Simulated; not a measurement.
# Al + HNa (NaAlH) radical: an exchange reaction of three atoms

How does the energy of Al + HNa (the system Al + HNa), spin multiplicity 2 change over two coordinates at once? A grid of runs gives the map.

The runs use an electronic-structure code; UKS PBE0-D4/def2-SVPD.

**1. Reference: Al radical by itself**

The input, input.yaml:

```yaml
crystal:
  periodic: [false, false, false]
  atoms:
    - { symbol: Al, position_ang: [0.0, 0.0, 0.0] }
magnetization:
  spin_polarized: true
  initial_magnetization: 1
basis:
  gaussian: { orbitals: def2-SVPD }
hamiltonian:
  xc: pbe0
```

The run is started by

```
> dft run input.yaml --threads 1 --pin off --max-ram 2560MiB --backend cpu --events-out ev --progress --plain --runs-dir out
```

Log:

```text
Warning: RAYON_NUM_THREADS=1 ignored (pool sized by the plan → 1); use --threads N
Engine: dft, aarch64-unknown-linux-gnu
Functional definition: PBE0
  parameter a = 0.25
  parameter kappa = 0.804
  parameter beta = 0.06672455060314922
  exchange = (1 - a)*pbe_x(kappa = kappa, mu = beta*pi^2/3) + a*exact_x
  correlation = pbe_c(beta = beta)
129 factors; integrals over basis functions are off by at most 2.3e-4 eV
mean field evaluation 1: about -6589.6072 eV, gradient 1.5e0 eV
mean field evaluation 2: about -6589.6478 eV, gradient 3.8e-1 eV
mean field evaluation 4: about -6589.6506 eV, gradient 3.4e-2 eV
mean field evaluation 8: about -6589.6507 eV, gradient 4.3e-5 eV
mean field -6589.65065056 eV, -242.1651947823 hartree, gradient 4.3e-5 eV, S^2 0.756178; 0 other end points of the search recorded, 0 dependent functions left out
reference -6589.65066965 eV, -242.1651954839 hartree; 7, 6 occupied and 17, 18 virtual orbitals, 129 factors
Total energy: -6589.65066965 eV, -242.1651954839 hartree
```

It took 0.25 s on 1 thread of Arm Neoverse V2, shared host; peak memory 0.068 GiB.

**2. Reference: NaH by itself**

The input, input.yaml:

```yaml
crystal:
  periodic: [false, false, false]
  atoms:
    - { symbol: H, position_ang: [0.0, 0.0, 0.0] }
    - { symbol: Na, position_ang: [1.97, 0.0, 0.0] }
basis:
  gaussian: { orbitals: def2-SVPD }
hamiltonian:
  xc: pbe0
  dispersion: d4
output:
  forces: true
relax:
  f_tol: 0.003
  max_steps: 120
```

The run is started by

```
> dft run input.yaml --threads 1 --pin off --max-ram 2560MiB --backend cpu --events-out ev --progress --plain --runs-dir out
```

Log (excerpt; [...] marks lines left out):

```text
Warning: RAYON_NUM_THREADS=1 ignored (pool sized by the plan → 1); use --threads N
[...]
[... 1 set-up line as earlier in the session ...]
[...]
243 factors; integrals over basis functions are off by at most 3.4e-4 eV
[...]
mean field -4426.75924908 eV, -162.6804018386 hartree, gradient 6.7e-6 eV, S^2 0.000000; 0 other end points of the search recorded, 0 dependent functions left out
[...]
reference -4426.75928720 eV, -162.6804032392 hartree; 6, 6 occupied and 20, 20 virtual orbitals, 243 factors
relax step   1: F+E_penalty+E_count = -4426.77326932 eV  Δ(F+E_penalty+E_count) = +0.000e0 eV  max|allowed force component| = 3.444e-1 eV/Å  Δτ_max = 0.0000 Å  (20 SCF iters, accepted)
[...]
relax step   3: F+E_penalty+E_count = -4426.78803534 eV  Δ(F+E_penalty+E_count) = -7.022e-3 eV  max|allowed force component| = 3.118e-2 eV/Å  Δτ_max = 0.0232 Å  (19 SCF iters, accepted)
[...]
relax step   4: F+E_penalty+E_count = -4426.78813462 eV  Δ(F+E_penalty+E_count) = -9.928e-5 eV  max|allowed force component| = 1.193e-3 eV/Å  Δτ_max = 0.0033 Å  (15 SCF iters, accepted)
243 factors; integrals over basis functions are off by at most 3.0e-4 eV
[...]
mean field -4426.77424146 eV, -162.6809527984 hartree, gradient 3.4e-5 eV, S^2 0.000000; 1 other end points of the search recorded, 0 dependent functions left out
[...]
reference -4426.77427886 eV, -162.6809541726 hartree; 6, 6 occupied and 20, 20 virtual orbitals, 243 factors
Total energy: -4426.78817201 eV, -162.6814647367 hartree
Atom 0 at     0.041026     0.000000     0.000000 Å, force     0.001193     0.000000    -0.000000 eV/Å
Atom 1 at     1.928974    -0.000000    -0.000000 Å, force    -0.001193     0.000000     0.000000 eV/Å
Dipole moment:     1.289252    -0.000000    -0.000000 e Å
```

Run time: 1.5 s. Hardware: 1 thread of Arm Neoverse V2, shared host; peak memory 0.084 GiB.

Step by step:

```csv
step,energy from step 1 (eV),largest force component (eV/Å)
1,0.0000,0.3444
2,-0.0077,0.2782
3,-0.0148,0.0312
4,-0.0149,0.0012
```

The bond:

```csv
bond,before (Å),after (Å),change (Å)
H1–Na2,1.970,1.888,-0.082
```

**3. Plan of the scan**

- distance Al1–H2: 17 values from 1.216 to 3.616 Å
- distance H2–Na3: 17 values from 1.576 to 3.976 Å

Nothing else is relaxed (the angle Al1–H2–Na3 is fixed at 90 degrees). Energies count from Al far from the relaxed HNa (each part in its own basis).

Of the runs on the grid, 3 are shown in the steps below; the others differ only in the two coordinates.

**4. Point distance Al1–H2 = 1.887 Å, distance H2–Na3 = 3.051 Å**

The input, input.yaml:

```yaml
crystal:
  periodic: [false, false, false]
  atoms:
    - { symbol: Al, position_ang: [-1.887, 0.0, 0.0] }
    - { symbol: H, position_ang: [0.0, 0.0, 0.0] }
    - { symbol: Na, position_ang: [0.0, 3.051, 0.0] }
magnetization:
  spin_polarized: true
  initial_magnetization: 1
basis:
  gaussian: { orbitals: def2-SVPD }
hamiltonian:
  xc: pbe0
  dispersion: d4
output:
  forces: true
```

The run is started by

```
> dft run input.yaml --threads 1 --pin off --max-ram 2560MiB --backend cpu --events-out ev --progress --plain --runs-dir out
```

Log (excerpt; [...] marks lines left out):

```text
Warning: RAYON_NUM_THREADS=1 ignored (pool sized by the plan → 1); use --threads N
[...]
[... 1 set-up line as earlier in the session ...]
[...]
450 factors; integrals over basis functions are off by at most 1.2e-3 eV
[...]
mean field -11017.93367454 eV, -404.9015943158 hartree, gradient 2.2e-5 eV, S^2 0.752725; 5 other end points of the search recorded, 0 dependent functions left out
[...]
reference -11017.93371022 eV, -404.9015956267 hartree; 13, 12 occupied and 37, 38 virtual orbitals, 450 factors
Total energy: -11018.05310731 eV, -404.9059833892 hartree
Atom 0 at    -1.887000     0.000000     0.000000 Å, force     0.924928     0.171077    -0.000000 eV/Å
Atom 1 at     0.000000     0.000000     0.000000 Å, force    -0.819120     0.155293     0.000000 eV/Å
Atom 2 at     0.000000     3.051000     0.000000 Å, force    -0.105808    -0.326370    -0.000000 eV/Å
Dipole moment:     0.464857     0.699059    -0.000000 e Å
```

It took 2.4 s on 1 thread of Arm Neoverse V2, shared host; peak memory 0.11 GiB.

On the map this point reads −156 kJ/mol.

**5. Point distance Al1–H2 = 1.745 Å, distance H2–Na3 = 2.395 Å**

The input, input.yaml:

```yaml
crystal:
  periodic: [false, false, false]
  atoms:
    - { symbol: Al, position_ang: [-1.745, 0.0, 0.0] }
    - { symbol: H, position_ang: [0.0, 0.0, 0.0] }
    - { symbol: Na, position_ang: [0.0, 2.395, 0.0] }
magnetization:
  spin_polarized: true
  initial_magnetization: 1
basis:
  gaussian: { orbitals: def2-SVPD }
hamiltonian:
  xc: pbe0
  dispersion: d4
output:
  forces: true
```

The run is started by

```
> dft run input.yaml --threads 1 --pin off --max-ram 2560MiB --backend cpu --events-out ev --progress --plain --runs-dir out
```

Log (excerpt; [...] marks lines left out):

```text
Warning: RAYON_NUM_THREADS=1 ignored (pool sized by the plan → 1); use --threads N
[...]
[... 1 set-up line as earlier in the session ...]
[...]
450 factors; integrals over basis functions are off by at most 1.2e-3 eV
[...]
mean field -11018.20069314 eV, -404.9114070682 hartree, gradient 4.3e-5 eV, S^2 0.756078; 2 other end points of the search recorded, 0 dependent functions left out
[...]
reference -11018.20072789 eV, -404.9114083452 hartree; 13, 12 occupied and 37, 38 virtual orbitals, 450 factors
Total energy: -11018.23721705 eV, -404.9127492971 hartree
Atom 0 at    -1.745000     0.000000     0.000000 Å, force    -0.072066    -0.103658     0.000000 eV/Å
Atom 1 at     0.000000     0.000000     0.000000 Å, force    -0.003458     0.144907     0.000000 eV/Å
Atom 2 at     0.000000     2.395000     0.000000 Å, force     0.075524    -0.041250    -0.000000 eV/Å
Dipole moment:     0.678793     0.690950    -0.000000 e Å
```

Run time: 2.5 s. Hardware: 1 thread of Arm Neoverse V2, shared host; peak memory 0.11 GiB.

On the map this point reads −174 kJ/mol.

**6. Point distance Al1–H2 = 3.234 Å, distance H2–Na3 = 2.551 Å**

The input, input.yaml:

```yaml
crystal:
  periodic: [false, false, false]
  atoms:
    - { symbol: Al, position_ang: [-3.234, 0.0, 0.0] }
    - { symbol: H, position_ang: [0.0, 0.0, 0.0] }
    - { symbol: Na, position_ang: [0.0, 2.551, 0.0] }
magnetization:
  spin_polarized: true
  initial_magnetization: 1
basis:
  gaussian: { orbitals: def2-SVPD }
hamiltonian:
  xc: pbe0
  dispersion: d4
output:
  forces: true
```

The run is started by

```
> dft run input.yaml --threads 1 --pin off --max-ram 2560MiB --backend cpu --events-out ev --progress --plain --runs-dir out
```

Log (excerpt; [...] marks lines left out):

```text
Warning: RAYON_NUM_THREADS=1 ignored (pool sized by the plan → 1); use --threads N
[...]
[... 1 set-up line as earlier in the session ...]
[...]
450 factors; integrals over basis functions are off by at most 5.5e-4 eV
[...]
mean field -11016.53330862 eV, -404.8501318173 hartree, gradient 1.0e-5 eV, S^2 0.755593; 6 other end points of the search recorded, 0 dependent functions left out
[...]
reference -11016.53335045 eV, -404.8501333544 hartree; 13, 12 occupied and 37, 38 virtual orbitals, 450 factors
Total energy: -11016.69334665 eV, -404.8560131064 hartree
Atom 0 at    -3.234000     0.000000     0.000000 Å, force     0.801284     0.231254     0.000000 eV/Å
Atom 1 at     0.000000     0.000000     0.000000 Å, force    -0.508115     0.795998    -0.000000 eV/Å
Atom 2 at     0.000000     2.551000     0.000000 Å, force    -0.293169    -1.027251    -0.000000 eV/Å
Dipole moment:     0.234663     1.236614    -0.000000 e Å
```

It took 4.7 s on 1 thread of Arm Neoverse V2, shared host; peak memory 0.11 GiB.

Energy on the map's scale: −25 kJ/mol.

**7. All points together**

289 points were computed. Energies in kJ/mol, from Al far from the relaxed HNa (each part in its own basis); the table lists every other line.

```csv
"distance H2–Na3 (Å) ↓, distance Al1–H2 (Å) →",1.216,1.377,1.612,1.887,2.191,2.519,2.867,3.234,3.616
3.976,43,−84,−142,−128,−81,−19,40,89,119
3.594,35,−92,−151,−138,−93,−35,22,70,101
3.227,30,−98,−159,−150,−109,−54,−2,42,73
2.879,31,−98,−162,−160,−126,−76,−29,9,36
2.551,35,−97,−166,−166,−136,−98,−58,−25,0
2.247,53,−85,−162,−171,−145,−108,−73,−46,−25
1.972,96,−53,−142,−161,−144,−114,−83,−57,−38
1.737,175,12,−94,−127,−121,−97,−71,−49,−31
1.576,268,91,−31,−77,−80,−62,−40,−19,−3
```

On the same grid, dipole moment (D):

| distance H2–Na3 (Å) ↓, distance Al1–H2 (Å) → | 1.216 | 1.377 | 1.612 | 1.887 | 2.191 | 2.519 | 2.867 | 3.234 | 3.616 |
| --- | --- | --- | --- | --- | --- | --- | --- | --- | --- |
| 3.976 | 3.89 | 3.64 | 3.23 | 2.81 | 2.59 | 2.80 | 3.42 | 3.61 | 3.44 |
| 3.594 | 4.35 | 4.14 | 3.77 | 3.36 | 3.11 | 3.26 | 3.88 | 4.80 | 5.16 |
| 3.227 | 4.68 | 4.52 | 4.20 | 3.83 | 3.61 | 3.78 | 4.46 | 5.66 | 6.95 |
| 2.879 | 4.88 | 4.77 | 4.52 | 4.21 | 4.05 | 4.27 | 4.98 | 6.05 | 7.04 |
| 2.551 | 4.96 | 4.89 | 4.71 | 4.47 | 4.37 | 4.61 | 5.24 | 6.05 | 6.68 |
| 2.247 | 4.92 | 4.89 | 4.77 | 4.60 | 4.53 | 4.73 | 5.19 | 5.74 | 6.14 |
| 1.972 | 4.77 | 4.78 | 4.72 | 4.59 | 4.51 | 4.64 | 4.95 | 5.31 | 5.59 |
| 1.737 | 4.52 | 4.59 | 4.59 | 4.48 | 4.39 | 4.45 | 4.65 | 4.90 | 5.12 |
| 1.576 | 4.72 | 4.40 | 4.45 | 4.36 | 4.26 | 4.28 | 4.43 | 4.62 | 4.81 |

The largest force on an atom (eV/Å) at each point:

| distance H2–Na3 (Å) ↓, distance Al1–H2 (Å) → | 1.216 | 1.377 | 1.612 | 1.887 | 2.191 | 2.519 | 2.867 | 3.234 | 3.616 |
| --- | --- | --- | --- | --- | --- | --- | --- | --- | --- |
| 3.976 | 11.9 | 5.3 | 0.7 | 1.2 | 1.9 | 1.9 | 1.6 | 1.1 | 0.6 |
| 3.594 | 11.9 | 5.4 | 0.8 | 1.1 | 1.8 | 1.8 | 1.6 | 1.1 | 0.7 |
| 3.227 | 11.9 | 5.4 | 0.9 | 1.0 | 1.7 | 1.7 | 1.4 | 1.1 | 1.0 |
| 2.879 | 11.9 | 5.5 | 1.0 | 0.8 | 1.5 | 1.5 | 1.3 | 1.1 | 1.2 |
| 2.551 | 12.0 | 5.6 | 1.1 | 0.7 | 1.2 | 1.2 | 1.1 | 1.1 | 1.1 |
| 2.247 | 12.5 | 6.0 | 1.5 | 0.6 | 1.1 | 1.2 | 0.9 | 0.7 | 0.5 |
| 1.972 | 13.4 | 6.8 | 2.1 | 0.9 | 1.0 | 1.0 | 0.8 | 0.6 | 0.4 |
| 1.737 | 14.6 | 7.9 | 3.4 | 2.5 | 1.9 | 1.7 | 1.5 | 1.3 | 1.1 |
| 1.576 | 15.6 | 9.0 | 5.7 | 4.5 | 3.7 | 3.2 | 3.0 | 2.9 | 2.8 |

**8. Results**

| quantity | value |
| --- | --- |
| lowest point | distance Al1–H2 = 1.745 Å, distance H2–Na3 = 2.395 Å, −174 kJ/mol |
| highest computed point | distance Al1–H2 = 1.216 Å, distance H2–Na3 = 1.576 Å, 441 kJ/mol above the lowest |
| dipole moment (D) | 2.59 at distance Al1–H2 = 2.191 Å, distance H2–Na3 = 3.976 Å to 7.07 at distance Al1–H2 = 3.616 Å, distance H2–Na3 = 3.051 Å; 4.65 at the lowest point |
| largest force on an atom (eV/Å) | 0.1 at distance Al1–H2 = 1.745 Å, distance H2–Na3 = 2.395 Å to 15.6 at distance Al1–H2 = 1.216 Å, distance H2–Na3 = 1.576 Å; 0.1 at the lowest point |
| time for the whole task | 23 min on 1 thread, shared host |

The lowest computed point is at distance Al1–H2 = 1.745 Å, distance H2–Na3 = 2.395 Å, −174 kJ/mol from Al far from the relaxed HNa (each part in its own basis). It is the only kind of minimum in the scanned range. The highest computed point, distance Al1–H2 = 1.216 Å, distance H2–Na3 = 1.576 Å, lies 441 kJ/mol above the lowest. Round the minimum the valley is somewhat tilted: raising distance Al1–H2 shifts the best value of distance H2–Na3 downwards (coupling k₁₂/√(k₁₁k₂₂) about 0.4).
